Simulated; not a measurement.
# SrLi6: a trial structure relaxed, part 2 of 2

The task: take a trial cell of SrLi6 to zero force and stress.

DFT PBE, scalar-relativistic, plane waves, PAW. Earlier steps stand in the parts before.

## Step 4: Relaxation on the finer mesh

The end of the coarse run is made exact in the group found at a tolerance of 0.06 Å and reduced to its primitive cell.

Contents of input.yaml:

```yaml
crystal:
  lattice:
    - [6.1676748314, 0.0, 0.0]
    - [0.0, 6.1676748314, 0.0]
    - [0.0, 0.0, 6.1676748314]
  atoms:
    - { symbol: Li, position: [0.0, 0.0, 0.3056640319] }
    - { symbol: Li, position: [0.0, 0.0, 0.6943359681] }
    - { symbol: Li, position: [0.3056640319, 0.0, 0.0] }
    - { symbol: Li, position: [0.6943359681, 0.0, 0.0] }
    - { symbol: Li, position: [0.0, 0.3056640319, 0.0] }
    - { symbol: Li, position: [0.0, 0.6943359681, 0.0] }
    - { symbol: Sr, position: [0.5, 0.5, 0.5] }
basis:
  ecutwfc: 420
kpoints:
  mp_grid: { grid: [6, 6, 6] }
hamiltonian:
  xc: pbe
scf:
  occupations: { method: gaussian, width: 0.1 }
output:
  forces: true
  stress: true
  eigenvalues: true
  write_density: true
  write_potential: true
  elf: true
  volumetric_format: npy
relax:
  adjacent_minimum: "off"
  f_tol: 0.01
  max_steps: 80
  cell: { stress_tol: 0.05 }
```

Run with:

```bash
$ dft run input.yaml --threads 1 --pin off --max-ram 2048MiB --backend cpu --events-out ev --progress --plain --runs-dir out
```

Standard output:

```text
Warning: RAYON_NUM_THREADS=1 ignored (pool sized by the plan → 1); use --threads N
Engine: dft, aarch64-unknown-linux-gnu
Pseudopotentials: kind: paw
Pseudopotential: Li, paw, valence charge 3, recommended cutoff 420 eV (normal), Li.paw
Pseudopotential: Sr, paw, valence charge 10, recommended cutoff 420 eV (normal), Sr.paw
Functional definition: PBE
  parameter kappa = 0.804
  parameter beta = 0.06672455060314922
  exchange = pbe_x(kappa = kappa, mu = beta*pi^2/3)
  correlation = pbe_c(beta = beta)
Crystal: 7 atoms, lattice volume = 234.620 Å³
Basis set: ecut = 420 eV, 4625 PW (Γ), exchange–correlation on 90×90×90 points (8 copies of the dense FFT grid, shifted against one another)
Bands: 21, of which v1, the nominal top of the filled ones, is band 14 counted from 1 (13 counted from 0)
Symmetry: 48 space group operations
Space group: Pm-3m (ITA 221), of the structure as read, at distance tolerance 6.2e-5 Å
k-points: 20 of 216
Non-local potential: Li, projectors of the file, l = 0: 3, l = 1: 2, l = 2: 1
Non-local potential: Sr, projectors of the file, l = 0: 3, l = 1: 2, l = 2: 2
PAW form: soft (Blöchl's): semilocal exchange-correlation on the pseudo side does not see the compensation charge
PAW one-centre angular grid: Li, 110 points (default); XC on 64 Gauss nodes
PAW one-centre angular grid: Sr, 110 points (default); XC on 64 Gauss nodes
Initial density: superposition of atomic densities (neutral atoms: chi_scale 0, normalization atom), corrected by the library's trained network
Initial wavefunctions: pseudopotential atomic-orbital guess
Functional: x = pbe(κ = 0.804, μ = 0.2195149727645171), c = pbe(β = 0.06672455060314922)
SCF iter   1: F=—  HF=-4769.523675 eV  |F-HF|=—  |Δ(HF+E_count)|=         —  Δρ=2.03e-3  dr2=5.10e-2  ethr=1.77e-3  ⟨swp⟩=9.1  Hψ=2773  notcnv=0
preconditioner: auto → Kerker (q_TF=auto, 1.914 Å⁻¹)  [metal: Δε(μ)=0.092 eV  Ē_g=2.658 eV  σ=0.100 eV  W_gap=0.44  n_scr=26 (ndim 8)  ℏωp=6.9 eV  f_vac=0.000  D(μ)=4.42/eV (n_scr^D=26)]
SCF iter   2: F=—  HF=-4769.517975 eV  |F-HF|=—  |Δ(HF+E_count)|=   5.70e-3  Δρ=1.35e-3  dr2=2.57e-2  ethr=1.82e-4  ⟨swp⟩=1.2  Hψ=590  notcnv=0
SCF iter   3: F=—  HF=-4769.512676 eV  |F-HF|=—  |Δ(HF+E_count)|=   5.30e-3  Δρ=3.66e-4  dr2=7.25e-4  ethr=9.17e-5  ⟨swp⟩=2.0  Hψ=485  notcnv=0
SCF iter   4: F=—  HF=-4769.512557 eV  |F-HF|=—  |Δ(HF+E_count)|=   1.18e-4  Δρ=1.62e-4  dr2=1.43e-4  ethr=2.59e-6  ⟨swp⟩=2.0  Hψ=460  notcnv=0
SCF iter   5: F=—  HF=-4769.512526 eV  |F-HF|=—  |Δ(HF+E_count)|=   3.17e-5  Δρ=2.50e-5  dr2=3.07e-6  ethr=5.11e-7  ⟨swp⟩=2.0  Hψ=473  notcnv=0
SCF iter   6: F=—  HF=-4769.512504 eV  |F-HF|=—  |Δ(HF+E_count)|=   2.21e-5  Δρ=8.15e-6  dr2=3.78e-7  ethr=1.10e-8  ⟨swp⟩=2.4  Hψ=528  notcnv=0  defer=4
SCF iter   7: F=-4769.512504 eV  HF=-4769.512504 eV  |F-HF|=7.29e-10  |Δ(HF+E_count)|=   8.01e-8  Δρ=2.25e-6  dr2=1.73e-8  ethr=3.57e-10  ⟨swp⟩=14.8  Hψ=3077  notcnv=0
SCF 1 converged in 7 iterations: F = -4769.512504 eV  dr2 = 1.73e-8
relax step   1: F+E_penalty+E_count = -4769.51250373 eV  Δ(F+E_penalty+E_count) = +0.000e0 eV  max|allowed force component| = 7.379e-3 eV/Å  Δτ_max = 0.0000 Å  P = -0.120 GPa  Ω = 234.620 Å³  (7 SCF iters, dr2 threshold 1.00e-7 eV, accepted)
Crystal: 7 atoms, lattice volume = 232.950 Å³
Basis set: ecut = 420 eV, 4553 PW (Γ), exchange–correlation on 90×90×90 points (8 copies of the dense FFT grid, shifted against one another)
Initial density: handed on by an earlier stage of this run
Initial wavefunctions: those handed on with the density
iter 1 solved again at ethr=1.16e-6 eV; its pass at ethr=3.10e-3 eV (dr2=3.26e-4 eV) is discarded
SCF iter   1: F=—  HF=-4769.513648 eV  |F-HF|=—  |Δ(HF+E_count)|=         —  Δρ=1.52e-4  dr2=3.21e-4  ethr=1.16e-6  ⟨swp⟩=2.5  Hψ=2307  notcnv=0
preconditioner: auto → Kerker (q_TF=auto, 1.917 Å⁻¹)  [metal: Δε(μ)=0.040 eV  Ē_g=2.697 eV  σ=0.100 eV  W_gap=0.22  n_scr=26 (ndim 8)  ℏωp=6.9 eV  f_vac=0.000  D(μ)=4.41/eV (n_scr^D=26)]
SCF iter   2: F=—  HF=-4769.513603 eV  |F-HF|=—  |Δ(HF+E_count)|=   4.55e-5  Δρ=9.29e-5  dr2=1.31e-4  ethr=1.15e-6  ⟨swp⟩=1.0  Hψ=420  notcnv=0
SCF iter   3: F=—  HF=-4769.513574 eV  |F-HF|=—  |Δ(HF+E_count)|=   2.85e-5  Δρ=1.87e-5  dr2=3.00e-6  ethr=4.68e-7  ⟨swp⟩=2.0  Hψ=496  notcnv=0
SCF iter   4: F=—  HF=-4769.513548 eV  |F-HF|=—  |Δ(HF+E_count)|=   2.60e-5  Δρ=2.88e-6  dr2=5.99e-8  ethr=1.07e-8  ⟨swp⟩=2.0  Hψ=514  notcnv=0
SCF iter   5: F=-4769.513548 eV  HF=-4769.513548 eV  |F-HF|=2.56e-10  |Δ(HF+E_count)|=   1.62e-8  Δρ=1.02e-6  dr2=5.31e-9  ethr=1.29e-10  ⟨swp⟩=10.9  Hψ=2724  notcnv=0
SCF 2 converged in 5 iterations: F = -4769.513548 eV  dr2 = 5.31e-9
relax step   2: F+E_penalty+E_count = -4769.51354840 eV  Δ(F+E_penalty+E_count) = -1.045e-3 eV  max|allowed force component| = 7.112e-3 eV/Å  Δτ_max = 0.0010 Å  P = -0.070 GPa  Ω = 232.950 Å³  energy of the carried Pulay correction = +7.351e-6 eV  (5 SCF iters, dr2 threshold 3.62e-8 eV, accepted)
Crystal: 7 atoms, lattice volume = 230.610 Å³
iter 1 solved again at ethr=2.26e-6 eV; its pass at ethr=3.10e-3 eV (dr2=6.33e-4 eV) is discarded
SCF iter   1: F=—  HF=-4769.512035 eV  |F-HF|=—  |Δ(HF+E_count)|=         —  Δρ=3.02e-4  dr2=6.41e-4  ethr=2.26e-6  ⟨swp⟩=2.1  Hψ=2390  notcnv=0
preconditioner: auto → Kerker (q_TF=auto, 1.920 Å⁻¹)  [metal: Δε(μ)=0.007 eV  Ē_g=2.709 eV  σ=0.100 eV  W_gap=0.04  n_scr=26 (ndim 8)  ℏωp=6.9 eV  f_vac=0.000  D(μ)=4.49/eV (n_scr^D=26)]
SCF iter   2: F=—  HF=-4769.511931 eV  |F-HF|=—  |Δ(HF+E_count)|=   1.04e-4  Δρ=1.80e-4  dr2=2.19e-4  ethr=2.26e-6  ⟨swp⟩=1.1  Hψ=421  notcnv=0
SCF iter   3: F=—  HF=-4769.511884 eV  |F-HF|=—  |Δ(HF+E_count)|=   4.67e-5  Δρ=1.81e-5  dr2=3.15e-6  ethr=7.82e-7  ⟨swp⟩=2.0  Hψ=489  notcnv=0
SCF iter   4: F=—  HF=-4769.511870 eV  |F-HF|=—  |Δ(HF+E_count)|=   1.40e-5  Δρ=5.14e-6  dr2=3.17e-7  ethr=1.12e-8  ⟨swp⟩=2.0  Hψ=511  notcnv=0
SCF iter   5: F=-4769.511870 eV  HF=-4769.511870 eV  |F-HF|=1.76e-9  |Δ(HF+E_count)|=   9.59e-8  Δρ=1.43e-6  dr2=4.21e-9  ethr=4.35e-11  ⟨swp⟩=8.6  Hψ=2819  notcnv=0
SCF 3 converged in 5 iterations: F = -4769.511870 eV  dr2 = 4.21e-9
relax step   3: F+E_penalty+E_count = -4769.51187029 eV  Δ(F+E_penalty+E_count) = +1.678e-3 eV  max|allowed force component| = 7.561e-2 eV/Å  Δτ_max = 0.0124 Å  P = -0.043 GPa  Ω = 230.610 Å³  energy of the carried Pulay correction = +1.775e-5 eV  (5 SCF iters, dr2 threshold 1.22e-8 eV, rejected (line search))
Crystal: 7 atoms, lattice volume = 231.810 Å³
iter 1 solved again at ethr=3.57e-6 eV; its pass at ethr=3.10e-3 eV (dr2=9.99e-4 eV) is discarded
SCF iter   1: F=—  HF=-4769.514278 eV  |F-HF|=—  |Δ(HF+E_count)|=         —  Δρ=3.52e-4  dr2=1.10e-3  ethr=3.57e-6  ⟨swp⟩=2.0  Hψ=2353  notcnv=0
preconditioner: auto → Kerker (q_TF=auto, 1.918 Å⁻¹)  [metal: Δε(μ)=0.042 eV  Ē_g=2.704 eV  σ=0.100 eV  W_gap=0.22  n_scr=26 (ndim 8)  ℏωp=6.9 eV  f_vac=0.000  D(μ)=4.42/eV (n_scr^D=26)]
SCF iter   2: F=—  HF=-4769.514088 eV  |F-HF|=—  |Δ(HF+E_count)|=   1.90e-4  Δρ=2.07e-4  dr2=3.82e-4  ethr=3.57e-6  ⟨swp⟩=1.1  Hψ=421  notcnv=0
SCF iter   3: F=—  HF=-4769.513995 eV  |F-HF|=—  |Δ(HF+E_count)|=   9.25e-5  Δρ=1.08e-5  dr2=6.03e-7  ethr=1.36e-6  ⟨swp⟩=2.0  Hψ=494  notcnv=0
SCF iter   4: F=—  HF=-4769.513972 eV  |F-HF|=—  |Δ(HF+E_count)|=   2.34e-5  Δρ=4.68e-6  dr2=1.68e-7  ethr=2.16e-9  ⟨swp⟩=2.7  Hψ=732  notcnv=0
SCF iter   5: F=—  HF=-4769.513972 eV  |F-HF|=—  |Δ(HF+E_count)|=   2.33e-8  Δρ=1.15e-6  dr2=1.23e-8  ethr=5.98e-10  ⟨swp⟩=2.0  Hψ=482  notcnv=0
SCF iter   6: F=—  HF=-4769.513972 eV  |F-HF|=—  |Δ(HF+E_count)|=   2.86e-9  Δρ=3.67e-7  dr2=4.36e-10  ethr=4.41e-11  ⟨swp⟩=2.0  Hψ=502  notcnv=0
SCF iter   7: F=-4769.513972 eV  HF=-4769.513972 eV  |F-HF|=4.55e-12  |Δ(HF+E_count)|=  2.19e-10  Δρ=7.69e-8  dr2=3.53e-11  ethr=1.00e-12  ⟨swp⟩=7.8  Hψ=2038  notcnv=0
SCF 4 converged in 7 iterations: F = -4769.513972 eV  dr2 = 3.53e-11
relax step   4: F+E_penalty+E_count = -4769.51397184 eV  Δ(F+E_penalty+E_count) = -4.234e-4 eV  max|allowed force component| = 2.122e-3 eV/Å  Δτ_max = 0.0014 Å  P = -0.037 GPa  Ω = 231.810 Å³  energy of the carried Pulay correction = +1.240e-5 eV  (7 SCF iters, accepted)
Initial wavefunctions: pseudopotential atomic-orbital guess (no wavefunctions were taken with the density)
iter 1 solved again at ethr=9.36e-7 eV; its pass at ethr=3.10e-3 eV (dr2=2.62e-4 eV) is discarded
SCF iter   1: F=—  HF=-4769.513978 eV  |F-HF|=—  |Δ(HF+E_count)|=         —  Δρ=1.60e-6  dr2=3.97e-9  ethr=9.36e-7  ⟨swp⟩=3.1  Hψ=3856  notcnv=0
eigensolver tolerance schedule: the retry pair's looser diagonalisation over-reported the residual by 65990.93 of it (diagonalisation noise at an unbounded share of the residual, at the tolerance the schedule requests for it); recorded, not acted on — ethr = c·dr2/N_el stays at c = 1.0e-1
preconditioner: auto → Kerker (q_TF=auto, 1.918 Å⁻¹)  [metal: Δε(μ)=0.037 eV  Ē_g=2.701 eV  σ=0.100 eV  W_gap=0.20  n_scr=26 (ndim 8)  ℏωp=6.9 eV  f_vac=0.000  D(μ)=4.43/eV (n_scr^D=26)]
SCF iter   2: F=—  HF=-4769.513959 eV  |F-HF|=—  |Δ(HF+E_count)|=   1.89e-5  Δρ=9.23e-7  dr2=4.85e-10  ethr=1.42e-11  ⟨swp⟩=4.3  Hψ=1182  notcnv=0
SCF iter   3: F=—  HF=-4769.513959 eV  |F-HF|=—  |Δ(HF+E_count)|=  7.51e-10  Δρ=5.38e-7  dr2=1.78e-10  ethr=1.00e-12  ⟨swp⟩=10.0  Hψ=2405  notcnv=0
SCF iter   4: F=-4769.513959 eV  HF=-4769.513959 eV  |F-HF|=4.55e-12  |Δ(HF+E_count)|=  4.19e-10  Δρ=6.45e-8  dr2=1.13e-11  ethr=1.00e-12  ⟨swp⟩=6.1  Hψ=1620  notcnv=0
SCF 5 converged in 4 iterations: F = -4769.513959 eV  dr2 = 1.13e-11
relax step   5: F+E_penalty+E_count = -4769.51395893 eV  Δ(F+E_penalty+E_count) = +1.291e-5 eV  max|allowed force component| = 2.122e-3 eV/Å  Δτ_max = 0.0000 Å  P = -0.037 GPa  Ω = 231.810 Å³  stress off target by 3.70e-2 GPa  SCF on the basis re-selected at this cell (its energy is not comparable with the rows above)  (4 SCF iters)
basis re-selected at this cell: Δ(F+E_penalty+E_count) = +1.291e-5 eV, ΔP = +0.000 GPa vs the last step (what re-selecting the basis moved, of the pressure what is left beyond the Pulay correction that the steps carried, after the strain that the cell walked since its last selection, with what the two solves' SCF thresholds leave and, on support functions, any second-order correction that the steps lacked; it is no measure of the basis error at this ecutwfc). This SCF's stress stands 3.70e-2 GPa from its target on what of the cell is left free (relax.cell.stress_tol is 5.00e-2 GPa) and its largest allowed force component is 2.12e-3 eV/Å (relax.f_tol is 1.00e-2 eV/Å): within both
SCF converged after 4 iterations
Free energy (F): -4769.513959 eV
Harris-Foulkes:  -4769.513959 eV  (|F-HF|=4.55e-12)
Internal energy: -4769.491825 eV  (E = F + TS)
E sigma→0 (E₀):  -4769.502892 eV
Entropy (-TS):   -0.022134 eV (-3.162 meV/atom)
Fermi energy:    1.138756 eV
--- Per-component energies (eV) ---
  E_band       = -732.843993
  E_kinetic    = 365.957486
  E_local      = -1780.043658  (includes V_loc(G=0)·N_el)
  E_nonlocal   = 2.943827
  E_hartree    = 514.079418
  E_xc         = -229.096653
  E_vxc        = -233.642184  (∫ρ·V_xc dr)
  E_paw        = -2820.693469  (= ΣΔE_a)
  E_vpaw       = -116.218449  (= ΣTr[D̂ρ^β])
  E_aug_tail   = 0.000101  (compensation charges beyond the density's cutoff)
  E_ewald      = -822.638876
  E_smearing   = -0.022134  (= −TS)
  E_closure    = -0.000000  (closes the sum)
  Σ components = -4769.513959   (vs F -4769.513959, Δ=0.00e0)
--- Forces (eV/Å), atoms counted from 1 ---
  atom   1  Li    -0.00000000    -0.00000000     0.00212183
  atom   2  Li     0.00000000     0.00000000    -0.00212183
  atom   3  Li     0.00212183     0.00000000     0.00000000
  atom   4  Li    -0.00212183    -0.00000000    -0.00000000
  atom   5  Li     0.00000000     0.00212183    -0.00000000
  atom   6  Li    -0.00000000    -0.00212183     0.00000000
  atom   7  Sr    -0.00000000    -0.00000000    -0.00000000
  max |Σ_I F_I| component: 3.04e-18 eV/Å
--- Stress (GPa, compression-positive) ---
       -0.037038       0.000000      -0.000000
        0.000000      -0.037038       0.000000
       -0.000000       0.000000      -0.037038
  P = ⅓ Tr σ = -0.0370 GPa (-0.370 kbar)
--- Band table (eV; the first three rows and the last of 20) ---
  k-point 0: bands = ["-45.9753", "-45.9355", "-45.9355", "-45.9106", "-45.9106", "-45.9106", "-36.1938", "-18.1041", "-18.1041", "-18.1041", "-1.9671", "0.6772", "1.1364", "1.1364", "1.1364", "1.4818", "1.4818", "3.1717", "3.1717", "3.1717", "4.2555"]
  k-point 1: bands = ["-45.9739", "-45.9387", "-45.9355", "-45.9106", "-45.9106", "-45.9088", "-36.1938", "-18.1044", "-18.1041", "-18.1041", "-1.8738", "0.2022", "1.0282", "1.1929", "1.1929", "1.5701", "2.1711", "2.9221", "2.9221", "3.2439", "3.6117"]
  k-point 2: bands = ["-45.9705", "-45.9450", "-45.9355", "-45.9106", "-45.9106", "-45.9059", "-36.1938", "-18.1049", "-18.1041", "-18.1041", "-1.6016", "-0.5055", "1.1228", "1.3384", "1.3384", "1.8332", "2.5071", "2.5071", "2.8798", "2.9260", "3.4328"]
  k-point 19: bands = ["-45.9485", "-45.9485", "-45.9485", "-45.9375", "-45.8975", "-45.8975", "-36.1938", "-18.1050", "-18.1050", "-18.1050", "-0.5989", "0.3988", "0.3988", "0.3988", "0.8305", "0.8305", "0.8305", "1.7449", "4.0649", "4.0649", "4.4452"]
--- Relaxed structure (4 steps of the walk, 3 accepted, 1 SCFs on fresh bases) ---
  F+E_penalty+E_count = -4769.51395893 eV   max|allowed force component| = 2.122e-3 eV/Å   (the final SCF, on the basis selected at the relaxed cell)
  cell:  # Å, volume = 231.8097 Å³
    - [6.142953490818365, -1.6049416203226964e-34, -1.2839532962581572e-34]
    - [-1.6049416203226964e-34, 6.142953490818365, -3.209883240645393e-35]
    - [6.419766481290786e-35, -3.209883240645393e-35, 6.142953490818365]
  atoms:
    - { symbol: Li, position: [-5.022509418046887e-21, -2.009003767218756e-20, 0.3060521599864654] }
    - { symbol: Li, position: [-5.022509418046879e-21, -2.009003767218756e-20, 0.6939478400135348] }
    - { symbol: Li, position: [0.3060521599864654, -2.0090037672187537e-20, -1.5067528254140674e-20] }
    - { symbol: Li, position: [0.6939478400135348, -2.0090037672187642e-20, -1.5067528254140674e-20] }
    - { symbol: Li, position: [-5.022509418046925e-21, 0.3060521599864654, -1.506752825414067e-20] }
    - { symbol: Li, position: [-5.022509418046867e-21, 0.6939478400135348, -1.506752825414067e-20] }
    - { symbol: Sr, position: [0.5, 0.5, 0.5] }
```

Run time: 28 s. Hardware: 1 thread of Arm Neoverse V2, shared host; peak memory 0.44 GiB.

Relaxation path:

```csv
step,energy from step 1 (eV/cell),largest force component (eV/Å),pressure (GPa),volume (Å³)
1,0.0000,0.0074,-0.12,234.62
2,-0.0010,0.0071,-0.07,232.95
3,0.0006,0.0756,-0.04,230.61
4,-0.0015,0.0021,-0.04,231.81
5,-0.0015,0.0021,-0.04,231.81
```

Step 1 is the start. Step 5 repeats the geometry before it on a plane-wave basis chosen anew for that cell, so its energy need not be comparable with the rows above. Step 3 was tried and not accepted.

|  | before | after | change |
| --- | --- | --- | --- |
| a (Å) | 6.168 | 6.143 | -0.4 % |
| b (Å) | 6.168 | 6.143 | -0.4 % |
| c (Å) | 6.168 | 6.143 | -0.4 % |
| volume (Å³/atom) | 33.52 | 33.12 | -1.2 % |
| shortest distance (Å) | 2.397 | 2.383 | -0.6 % |
| space group (0.01 Å) | Pm-3m | Pm-3m | same |

Forces and stress were held to the start's 48 operations: a distortion of lower symmetry was not tested.

Density in a lattice plane of the grid's cell (edges 6.14 and 6.14 Å, at 1.000 of the third edge), which holds Li.

Values in e/Å³, 12 rows by 12 columns:
```
0.11 0.10 0.09 0.44 0.93 0.06 0.05 0.06 0.93 0.44 0.09 0.10
0.11 0.09 0.07 0.05 0.04 0.04 0.04 0.04 0.04 0.05 0.07 0.09
3.78 0.44 0.05 0.05 0.04 0.03 0.03 0.03 0.04 0.05 0.05 0.44
7.38 0.93 0.04 0.04 0.03 0.02 0.02 0.02 0.03 0.04 0.04 0.93
0.19 0.06 0.04 0.03 0.02 0.02 0.02 0.02 0.02 0.03 0.04 0.06
0.05 0.05 0.04 0.03 0.02 0.02 0.02 0.02 0.02 0.03 0.04 0.05
0.19 0.06 0.04 0.03 0.02 0.02 0.02 0.02 0.02 0.03 0.04 0.06
7.38 0.93 0.04 0.04 0.03 0.02 0.02 0.02 0.03 0.04 0.04 0.93
3.78 0.44 0.05 0.05 0.04 0.03 0.03 0.03 0.04 0.05 0.05 0.44
0.11 0.09 0.07 0.05 0.04 0.04 0.04 0.04 0.04 0.05 0.07 0.09
0.11 0.10 0.09 0.44 0.93 0.06 0.05 0.06 0.93 0.44 0.09 0.10
0.11 0.11 0.11 3.78 7.38 0.19 0.05 0.19 7.38 3.78 0.11 0.11
```
Columns run along the first of these edges and rows up along the second, over one cell in 12 and 12 even steps from the bottom left corner. Atoms in the plane (fractional): Li at (1.00, 0.31), Li at (1.00, 0.69), Li at (0.31, 1.00), Li at (0.69, 1.00).

ELF in the same plane.

Ten even steps from ' ' (0.03) to '@' (1.00):
```
@@@@@@**..  ++@@%%==    ..    ==%%@@++  ..**@@@@
%%%%%%##--    ....    ..--..    ....    --##%%%%
::--==**++::        ..==++==..        ::++**==--
      ..======--::--==++**++==--::--======..    
%%**..  ..==++++++++++++++++++++++++++==..  ..**
@@@@==    --++++++++==========++++++++--    ==@@
@@@@--    --++++======------======++++--    --@@
--::    ::==++++==--------------==++++==::    ::
      ::==++++====--::::::::::--====++++==::    
....--++****++====--::::::::::--====++****++--..
      ::==++++====--::::::::::--====++++==::    
--::    ::==++++==--------------==++++==::    ::
@@@@--    --++++======------======++++--    --@@
@@@@==    --++++++++==========++++++++--    ==@@
%%**..  ..==++++++++++++++++++++++++++==..  ..**
      ..======--::--==++**++==--::--======..    
::--==**++::        ..==++==..        ::++**==--
%%%%%%##--    ....    ..--..    ....    --##%%%%
@@@@@@**..  ++@@%%==    ..    ==%%@@++  ..**@@@@
%%@@@@++  ::%%@@@@##    ..    ##@@@@%%::  ++@@@@
```
Columns run along the first of these edges and rows up along the second, over one cell in 24 and 20 even steps from the bottom left corner. Atoms in the plane (fractional): Li at (1.00, 0.31), Li at (1.00, 0.69), Li at (0.31, 1.00), Li at (0.69, 1.00).

Both are smooth fields of the valence electrons: close to the nuclei they are not physical.

Maxima of ELF outside the ion cores: 0.98 between the atoms, 1.7 Å from Li; 0.93 beside Li, off the lines to its neighbours, 1.3 Å from Li.

## Step 5: Changing settings: dispersion d4, lower_state_search standard

Contents of input.yaml:

```yaml
crystal:
  lattice:
    - [6.1429534908, 0.0, 0.0]
    - [0.0, 6.1429534908, 0.0]
    - [0.0, 0.0, 6.1429534908]
  atoms:
    - { symbol: Li, position: [0.0, 0.0, 0.30605216] }
    - { symbol: Li, position: [0.0, 0.0, 0.69394784] }
    - { symbol: Li, position: [0.30605216, 0.0, 0.0] }
    - { symbol: Li, position: [0.69394784, 0.0, 0.0] }
    - { symbol: Li, position: [0.0, 0.30605216, 0.0] }
    - { symbol: Li, position: [0.0, 0.69394784, 0.0] }
    - { symbol: Sr, position: [0.5, 0.5, 0.5] }
basis:
  ecutwfc: 420
kpoints:
  mp_grid: { grid: [6, 6, 6] }
hamiltonian:
  xc: pbe
  dispersion: d4
scf:
  occupations: { method: gaussian, width: 0.1 }
  lower_state_search: standard
output:
  forces: true
  eigenvalues: true
  stress: true
```

Run with:

```bash
$ dft run input.yaml --threads 1 --pin off --max-ram 2048MiB --backend cpu --events-out ev --progress --plain --runs-dir out
```

Standard output (excerpt; [...] marks lines left out):

```text
Warning: RAYON_NUM_THREADS=1 ignored (pool sized by the plan → 1); use --threads N
[...]
[... 4 set-up lines as earlier in the session ...]
[...]
Crystal: 7 atoms, lattice volume = 231.810 Å³
Basis set: ecut = 420 eV, 4553 PW (Γ), exchange–correlation on 90×90×90 points (8 copies of the dense FFT grid, shifted against one another)
[...]
WARN: dispersion: an atom stands within reach of a switch of its C6 between two reference coordination numbers of its element: through that C6 alone, e_disp changes by 0.025 eV or more while the distances to its neighbours run over a stretch of 0.05 Å that contains this geometry (sites [...]
  atom   1  Li    -0.00000000     0.00000000    -0.01850512
  atom   2  Li    -0.00000000     0.00000000     0.01850512
  atom   3  Li    -0.01850512    -0.00000000     0.00000000
  atom   4  Li     0.01850512     0.00000000     0.00000000
  atom   5  Li     0.00000000    -0.01850512     0.00000000
  atom   6  Li    -0.00000000     0.01850512     0.00000000
  atom   7  Sr     0.00000000     0.00000000     0.00000000
[...]
--- Stress (GPa, compression-positive) ---
        0.106557       0.000000       0.000000
       -0.000000       0.106557       0.000000
        0.000000       0.000000       0.106557
  P = ⅓ Tr σ = 0.1066 GPa (1.066 kbar)
--- Band table (eV; the first three rows and the last of 20) ---
[... band rows left out ...]
[...]
```

Wall time 4.7 s (1 thread of Arm Neoverse V2, shared host); peak memory 0.42 GiB.

```tsv
run	ending	energy change	pressure (GPa)	gap (eV)	force (eV/Å)	cycles	time
step 4	converged	0	0.0	0.00	0.00	-	28 s
variant	converged	-64.8 meV/atom (offset of the dispersion model)	0.1	0.00	0.02	7	4.7 s
```

Changing the dispersion term and search for lower states moves the energy by -64.8 meV/atom.

## Step 6: Outcome

This closing draws on all 2 parts. Changes of volume or cell count from the first structure of part 1.

```
                              quantity                                                                      value
symmetry at the end (tolerance 0.05 Å)                                                space group Pm-3m (No. 221)
                     conventional cell  a = 6.143 Å, b = 6.143 Å, c = 6.143 Å, α = 90.00°, β = 90.00°, γ = 90.00°
                                volume                                                              33.12 Å³/atom
              energy over the elements                                                              +0.41 eV/atom
                       gap on the mesh                                                               none (metal)
```

**Reading.** The space group Pm-3m (No. 221) is kept, and the volume per atom grows by 147.7 % from the first guess. With a positive formation energy it can't be a ground state. No finished test with a distortion of lower symmetry is shown, so the end may be a saddle point.
